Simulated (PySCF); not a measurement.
# One shape, several levels: AgH (SMILES [AgH])

Aim: a comparison of 3 runs (B2PLYP/STO-3G, UMP2/STO-3G, UCCSD(T)/STO-3G) of AgH. Input form: a Python script.

The calculation is run with PySCF 2.14.0.

1 further run of the same task is left out (set aside as unsound or not needed).

## (1) The molecule

AgH has 2 atoms, charge 0, and is taken as a singlet. As SMILES, `[AgH]`. The Ag1–H2 distance was set to 3.560 Å, away from the relaxed value.

## (2) A single-point energy at B2PLYP/STO-3G (run 1)

Input file start.xyz:

```xyz
2
AgH
Ag     0.000000     0.000000    -1.941700
H      0.000000     0.000000     1.618100
```

Input file job.py:

```python
from pyscf import gto, dft, mp

system = gto.M(
    atom='start.xyz',
    basis='sto-3g',
    verbose=3,
    max_memory=1860,
)

mf = dft.RKS(system, xc='0.53*HF + 0.47*B88, 0.73*LYP')
mf.conv_tol = 1e-10
mf.grids.level = 5
mf.kernel()
if not mf.converged:
    mf = mf.newton().run(mf.mo_coeff, mf.mo_occ)

pt = mp.MP2(mf, frozen=14).run()
energy = mf.e_tot + 0.27 * pt.e_corr
print('PT2 part  %.8f' % (0.27 * pt.e_corr))
print(f'total energy: {energy:.8f} hartree')
```

Run with:

```
$ OMP_NUM_THREADS=1 python job.py
```

Log:

```text
SCF not converged.
SCF energy = -5147.79570902711
converged SCF energy = -5148.18292076754
E(RMP2) = -5148.37666917867  E_corr = -0.193748411131359
E(SCS-RMP2) = -5148.41014275569  E_corr = -0.227221988150046
PT2 part  -0.05231207
total energy: -5148.23523284 hartree
```

Run time: 21 s. Hardware: 1 thread of Arm Neoverse V2, shared host; peak memory 0.23 GiB.

## (3) The energy at UMP2/STO-3G (run 2)

Input file job.py:

```python
from pyscf import gto, mp

molecule = gto.M(
    atom='''
Ag     0.000000     0.000000    -3.669281
H      0.000000     0.000000     3.057766
''',
    basis='sto-3g',
    spin=0,
    unit='bohr',
    verbose=3,
    max_memory=1860,
)

mf = molecule.UHF()
mf.conv_tol = 1e-10
mf.kernel()
if not mf.converged:
    mf = mf.newton().run(mf.mo_coeff, mf.mo_occ)
for _ in range(3):
    mo, _, stable, _ = mf.stability(return_status=True)
    if stable:
        break
    mf.kernel(mf.make_rdm1(mo, mf.mo_occ))

pt = mp.MP2(mf, frozen=14).run()
energy = pt.e_tot
print('E(%s) = %.9f' % ('MP2', energy))
```

Run with:

```
$ OMP_NUM_THREADS=1 python job.py
```

Log:

```text
WARN: HOMO 0.147377208854257 >= LUMO 0.147187627896156

WARN: HOMO -0.014506917670833 >= LUMO -0.0145069176627663

SCF not converged.
SCF energy = -5147.01239521589 after 50 cycles  <S^2> = 1.0126864  2S+1 = 2.2473864
converged SCF energy = -5147.01239549501  <S^2> = 1.0132797  2S+1 = 2.2479143
<class 'pyscf.soscf.newton_ah.SecondOrderUHF'> wavefunction has an internal instability

WARN: Newton solver expects mo_coeff with mo_occ as initial guess but mo_occ is not found in the arguments.
      The given argument is treated as density matrix.

converged SCF energy = -5147.01267893032  <S^2> = 1.0560296  2S+1 = 2.285633
<class 'pyscf.soscf.newton_ah.SecondOrderUHF'> wavefunction is stable in the internal stability analysis
E(UMP2) = -5147.03557678324  E_corr = -0.0228978529234334
E(SCS-UMP2) = -5147.03933082182  E_corr = -0.0266518915001256
E(MP2) = -5147.035576783
```

It took 1.2 s on 1 thread of Arm Neoverse V2, shared host; peak memory 0.12 GiB.

## (4) The energy at UCCSD(T)/STO-3G (run 3)

Input file calc.py:

```python
from pyscf import gto, cc

mol = gto.M(
    atom='''
Ag     0.000000     0.000000    -3.669281
H      0.000000     0.000000     3.057766
''',
    basis='sto-3g',
    max_memory=1860,
    verbose=3,
    spin=0,
    unit='bohr',
)

mf = mol.UHF()
mf.conv_tol = 1e-10
mf.kernel()
if not mf.converged:
    mf = mf.newton().run(mf.mo_coeff, mf.mo_occ)
for _ in range(3):
    mo, _, stable, _ = mf.stability(return_status=True)
    if stable:
        break
    mf.kernel(mf.make_rdm1(mo, mf.mo_occ))

mycc = cc.CCSD(mf, frozen=14)
mycc.kernel()
e_t = mycc.ccsd_t()
e_tot = mycc.e_tot + e_t
print(f'total energy: {e_tot:.8f} hartree')
```

Run with:

```
$ OMP_NUM_THREADS=1 python calc.py
```

Log:

```text
WARN: HOMO 0.147377208854257 >= LUMO 0.147187627896156

WARN: HOMO -0.014506917670833 >= LUMO -0.0145069176627663

SCF not converged.
SCF energy = -5147.01239521589 after 50 cycles  <S^2> = 1.0126864  2S+1 = 2.2473864
converged SCF energy = -5147.01239549501  <S^2> = 1.0132797  2S+1 = 2.2479143
<class 'pyscf.soscf.newton_ah.SecondOrderUHF'> wavefunction has an internal instability

WARN: Newton solver expects mo_coeff with mo_occ as initial guess but mo_occ is not found in the arguments.
      The given argument is treated as density matrix.

converged SCF energy = -5147.01267893032  <S^2> = 1.0560296  2S+1 = 2.285633
<class 'pyscf.soscf.newton_ah.SecondOrderUHF'> wavefunction is stable in the internal stability analysis
E(UCCSD) = -5147.055076222942  E_corr = -0.04239729262420387
UCCSD(T) correction = -0.000137375418380413
total energy: -5147.05521360 hartree
```

It took 1.6 s on 1 thread of Arm Neoverse V2, shared host; peak memory 0.12 GiB.

## (5) Overview of the runs

```csv
run,level,integration grid,follow instability,energy (Eh),dipole moment (D) of the reference,HOMO energy (eV),LUMO energy (eV),wall time
1,B2PLYP/STO-3G,5,–,-5148.235233,3.00,-0.11,0.02,21 s
2,UMP2/STO-3G,–,yes,-5147.035577,0.03,-4.68,5.23,1.2 s
3,UCCSD(T)/STO-3G,–,yes,-5147.055214,0.03,-4.68,5.23,1.6 s
```

## (6) Summary of results

```
                                           quantity           value
                                run 3: total energy  -5147.05521 Eh
        run 3: dipole moment (Hartree–Fock density)          0.03 D
         run 3: HOMO energy (Hartree–Fock orbitals)        -4.68 eV
         run 3: LUMO energy (Hartree–Fock orbitals)         5.23 eV
       run 3: HOMO–LUMO gap (Hartree–Fock orbitals)         9.91 eV
run 3: correlation energy (14 core orbitals frozen)       -42.5 mEh
                              run 3: (T) correction       -0.14 mEh
           run 3: ⟨S²⟩ of the reference determinant           1.056
                               run 3: T1 diagnostic           0.020
```

In runs 1, 2, 3 the basis is minimal, so the values are rough. In run 1 a closed-shell determinant meets a far-stretched bond, which it describes badly. In runs 1, 2, 3 relativity is left out where basis or elements ask for it. Spin contamination of the reference: run 2 ⟨S²⟩ = 1.06, run 3 ⟨S²⟩ = 1.06. Where it is this large, the reference is a mixture of spin states, and values that rest on it are in doubt. All runs together took 24 s, the longest 21 s.
